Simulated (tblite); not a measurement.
# A workflow on C2H8B6 (closo-1,5-C2B6)

Wanted: the energy (GFN2-xTB), then the energy, then a single-point energy of C2H8B6 (closo-1,5-C2B6). The setting varied is the starting guess. Input form: an ASE script.

The results are computed with tblite 0.8.0.

3 further runs of the same task are left out: 3 set aside as unsound or not needed.

## (1) Starting point

The species is C2H8B6 (16 atoms), meant as a singlet with charge 0. Geometry: relaxed at GFN2-xTB.

Some bond lengths: C1–B2 1.545 Å, B3–B4 1.628 Å, C1–B5 1.693 Å, B3–B5 1.653 Å, C1–B6 1.693 Å, B4–B6 1.652 Å, C1–C7 1.511 Å, B3–C7 1.705 Å, B4–C7 1.707 Å, B2–B8 1.662 Å, B3–B8 1.821 Å, C1–H9 1.080 Å, B2–H10 1.171 Å, B3–H11 1.171 Å, B4–H12 1.170 Å, B5–H13 1.173 Å. Some angles: C1–B2–B8 102.6°, B2–C1–B5 69.3°, B2–C1–B6 69.4°, B2–C1–C7 110.5°, B5–C1–B6 100.3°, B5–C1–C7 67.8°, B6–C1–C7 67.8°, B3–B4–B6 107.1°, B3–B4–C7 61.4°, B6–B4–C7 64.5°.

## (2) A single-point energy at GFN2-xTB (run 1)

File run.py:

```python
import json
import numpy as np
from ase import Atoms
from ase.units import Bohr
from tblite.ase import TBLite
from ase.units import Hartree
from ase.units import Debye

mol = Atoms(["C", "B", "B", "B", "B", "B", "C", "B", "H", "H", "H", "H", "H", "H", "H", "H"], positions=Bohr * np.array([
    [1.269348, 0.006425, 2.186961],
    [-1.641170, -0.013058, 2.406377],
    [-0.077706, 1.535497, -2.420342],
    [-0.058959, -1.540883, -2.418131],
    [-0.004498, 2.453242, 0.565406],
    [0.034147, -2.457683, 0.564499],
    [2.064318, 0.015004, -0.554729],
    [-2.554645, -0.006916, -0.597739],
    [2.723190, 0.015288, 3.619770],
    [-2.639721, -0.022355, 4.381236],
    [0.267207, 2.867640, -4.152673],
    [0.304019, -2.867017, -4.150160],
    [0.418215, 4.475306, 1.371620],
    [0.485074, -4.473133, 1.372338],
    [4.081771, 0.028913, -0.909072],
    [-4.670628, -0.016308, -1.265361],
]))
start = mol.get_positions()

mol.calc = TBLite(method="GFN2-xTB", charge=0, guess="sad")
print(f"E: {mol.get_potential_energy() / Hartree:.6f} Eh")
print(f"Dipole: {np.linalg.norm(mol.get_dipole_moment()) / Debye:.4f} D")
print("Charges:", np.round(mol.get_charges(), 4))
json.dump(dict(energy=mol.get_potential_energy(), forces=mol.get_forces().tolist(), dipole=mol.get_dipole_moment().tolist(), charges=mol.get_charges().tolist(),
               symbols=mol.get_chemical_symbols(), start=start.tolist(), final=mol.positions.tolist()), open("results.json", "w"))
```

Command:

```console
python run.py
```

The program printed:

```text
------------------------------------------------------------
  cycle        total energy    energy error   density error
------------------------------------------------------------
      1     -15.58051100135  -1.5785237E+01   3.6607016E-01
      2     -15.62537606075  -4.4865059E-02   2.2599654E-01
      3     -15.37414905177   2.5122701E-01   1.2598871E-01
      4     -15.67668468347  -3.0253563E-01   3.2648800E-02
      5     -15.68250391883  -5.8192354E-03   1.4619620E-02
      6     -15.68402711752  -1.5231987E-03   7.9686825E-03
      7     -15.68457325861  -5.4614108E-04   3.8996786E-03
      8     -15.68463619585  -6.2937247E-05   9.2208889E-04
      9     -15.68464117497  -4.9791213E-06   5.3755421E-04
     10     -15.68464288768  -1.7127062E-06   2.1419911E-04
     11     -15.68464365443  -7.6675417E-07   4.4728051E-05
     12     -15.68464365257   1.8691555E-09   2.1124100E-05
     13     -15.68464365702  -4.4587125E-09   1.0342093E-05
------------------------------------------------------------

 total:                                   0.006 sec
E: -15.684644 Eh
Dipole: 3.3667 D
Charges: [-0.0949  0.1193  0.0892  0.0891  0.1728  0.1727 -0.0532  0.0954  0.0123
 -0.106  -0.0987 -0.0986 -0.1049 -0.1049  0.0081 -0.0976]
```

Wall time 0.12 s (1 thread of Intel Xeon 6975P-C (Granite Rapids), shared host).

## (3) A single-point energy at GFN2-xTB (run 2)

File run.py:

```python
import json
import numpy as np
from ase import Atoms
from ase.units import Bohr
from tblite.ase import TBLite
from ase.units import kcal, mol as mol_
from ase.units import Debye

atoms = Atoms(["C", "B", "B", "B", "B", "B", "C", "B", "H", "H", "H", "H", "H", "H", "H", "H"], positions=Bohr * np.array([
    [1.269348, 0.006425, 2.186961],
    [-1.641170, -0.013058, 2.406377],
    [-0.077706, 1.535497, -2.420342],
    [-0.058959, -1.540883, -2.418131],
    [-0.004498, 2.453242, 0.565406],
    [0.034147, -2.457683, 0.564499],
    [2.064318, 0.015004, -0.554729],
    [-2.554645, -0.006916, -0.597739],
    [2.723190, 0.015288, 3.619770],
    [-2.639721, -0.022355, 4.381236],
    [0.267207, 2.867640, -4.152673],
    [0.304019, -2.867017, -4.150160],
    [0.418215, 4.475306, 1.371620],
    [0.485074, -4.473133, 1.372338],
    [4.081771, 0.028913, -0.909072],
    [-4.670628, -0.016308, -1.265361],
]))
start = atoms.get_positions()

atoms.calc = TBLite(method="GFN2-xTB", charge=0, guess="eeq")
print(f"Energy: {atoms.get_potential_energy() / (kcal / mol_):.6f} kcal/mol")
print(f"Dipole: {np.linalg.norm(atoms.get_dipole_moment()) / Debye:.4f} D")
for a, q in zip(atoms, atoms.get_charges()):
    print(f"{a.symbol}{a.index + 1} {q:+.4f}")
json.dump(dict(energy=atoms.get_potential_energy(), forces=atoms.get_forces().tolist(), dipole=atoms.get_dipole_moment().tolist(), charges=atoms.get_charges().tolist(),
               symbols=atoms.get_chemical_symbols(), start=start.tolist(), final=atoms.positions.tolist()), open("results.json", "w"))
```

Command:

```console
python run.py
```

The program printed:

```text
------------------------------------------------------------
  cycle        total energy    energy error   density error
------------------------------------------------------------
      1     -15.08427724224  -1.5289003E+01   3.8623537E-01
      2     -15.51642649547  -4.3214925E-01   2.5808336E-01
      3     -15.50893645503   7.4900404E-03   1.5449353E-01
      4     -15.63640342373  -1.2746697E-01   5.5680734E-02
      5     -15.67104197692  -3.4638553E-02   2.6910470E-02
      6     -15.68417889749  -1.3136921E-02   9.0803014E-03
      7     -15.68409466797   8.4229518E-05   6.2268623E-03
      8     -15.68460460833  -5.0994036E-04   2.1559805E-03
      9     -15.68464191263  -3.7304304E-05   6.2715495E-04
     10     -15.68464322829  -1.3156569E-06   2.5876382E-04
     11     -15.68464344153  -2.1323679E-07   1.0974469E-04
     12     -15.68464364371  -2.0218648E-07   3.8062362E-05
     13     -15.68464361779   2.5926044E-08   5.2976093E-05
     14     -15.68464365791  -4.0122583E-08   8.0448493E-06
------------------------------------------------------------

 total:                                   0.006 sec
Energy: -9842.262490 kcal/mol
Dipole: 3.3665 D
C1 -0.0949
B2 +0.1194
B3 +0.0892
B4 +0.0891
B5 +0.1729
B6 +0.1726
C7 -0.0533
B8 +0.0954
H9 +0.0123
H10 -0.1060
H11 -0.0988
H12 -0.0986
H13 -0.1049
H14 -0.1049
H15 +0.0081
H16 -0.0976
```

Run time: 0.14 s. Hardware: 1 thread of Intel Xeon 6975P-C (Granite Rapids), shared host.

## (4) A single-point energy at GFN2-xTB (run 3)

File job.py:

```python
import json
import numpy as np
from ase import Atoms
from ase.units import Bohr
from tblite.ase import TBLite
from ase.units import Hartree
from ase.units import Debye

mol = Atoms(["C", "B", "B", "B", "B", "B", "C", "B", "H", "H", "H", "H", "H", "H", "H", "H"], positions=Bohr * np.array([
    [1.269348, 0.006425, 2.186961],
    [-1.641170, -0.013058, 2.406377],
    [-0.077706, 1.535497, -2.420342],
    [-0.058959, -1.540883, -2.418131],
    [-0.004498, 2.453242, 0.565406],
    [0.034147, -2.457683, 0.564499],
    [2.064318, 0.015004, -0.554729],
    [-2.554645, -0.006916, -0.597739],
    [2.723190, 0.015288, 3.619770],
    [-2.639721, -0.022355, 4.381236],
    [0.267207, 2.867640, -4.152673],
    [0.304019, -2.867017, -4.150160],
    [0.418215, 4.475306, 1.371620],
    [0.485074, -4.473133, 1.372338],
    [4.081771, 0.028913, -0.909072],
    [-4.670628, -0.016308, -1.265361],
]))
start = mol.get_positions()

mol.calc = TBLite(method="GFN2-xTB", guess="eeqbc")
print(f"Energy: {mol.get_potential_energy() / Hartree:.6f} Eh")
print(f"Dipole: {np.linalg.norm(mol.get_dipole_moment()) / Debye:.4f} D")
for a, q in zip(mol, mol.get_charges()):
    print(f"{a.symbol}{a.index + 1} {q:+.4f}")
json.dump(dict(energy=mol.get_potential_energy(), forces=mol.get_forces().tolist(), dipole=mol.get_dipole_moment().tolist(), charges=mol.get_charges().tolist(),
               symbols=mol.get_chemical_symbols(), start=start.tolist(), final=mol.positions.tolist()), open("results.json", "w"))
```

Command:

```console
python job.py
```

The program printed:

```text
------------------------------------------------------------
  cycle        total energy    energy error   density error
------------------------------------------------------------
      1     -15.58511368215  -1.5789840E+01   3.6452075E-01
      2     -15.64384541757  -5.8731735E-02   2.2361701E-01
      3     -15.54828606916   9.5559348E-02   8.8843579E-02
      4     -15.67774849962  -1.2946243E-01   2.7699119E-02
      5     -15.68171687531  -3.9683757E-03   1.4683552E-02
      6     -15.68416314218  -2.4462669E-03   7.0861745E-03
      7     -15.68455640856  -3.9326639E-04   3.7477616E-03
      8     -15.68463419161  -7.7783044E-05   9.4187750E-04
      9     -15.68464154435  -7.3527388E-06   5.0615754E-04
     10     -15.68464285814  -1.3137947E-06   2.2983200E-04
     11     -15.68464365421  -7.9606990E-07   4.3329645E-05
     12     -15.68464365635  -2.1359856E-09   1.6572280E-05
------------------------------------------------------------

 total:                                   0.005 sec
Energy: -15.684644 Eh
Dipole: 3.3662 D
C1 -0.0950
B2 +0.1194
B3 +0.0893
B4 +0.0891
B5 +0.1729
B6 +0.1726
C7 -0.0533
B8 +0.0955
H9 +0.0123
H10 -0.1060
H11 -0.0988
H12 -0.0986
H13 -0.1049
H14 -0.1049
H15 +0.0081
H16 -0.0976
```

Wall time 0.12 s (1 thread of Intel Xeon 6975P-C (Granite Rapids), shared host).

## (5) Results

```
                                 quantity         value
            run 1, GFN2-xTB: total energy  -15.68464 Eh
           run 1, GFN2-xTB: dipole moment        3.37 D
run 1, GFN2-xTB: largest force on an atom    0.011 eV/Å
```

Mulliken charges (run 1, GFN2-xTB) run from -0.11 on H10 to +0.17 on B5. Mulliken charges (run 2, GFN2-xTB) run from -0.11 on H10 to +0.17 on B5. Mulliken charges (run 3, GFN2-xTB) run from -0.11 on H10 to +0.17 on B5.
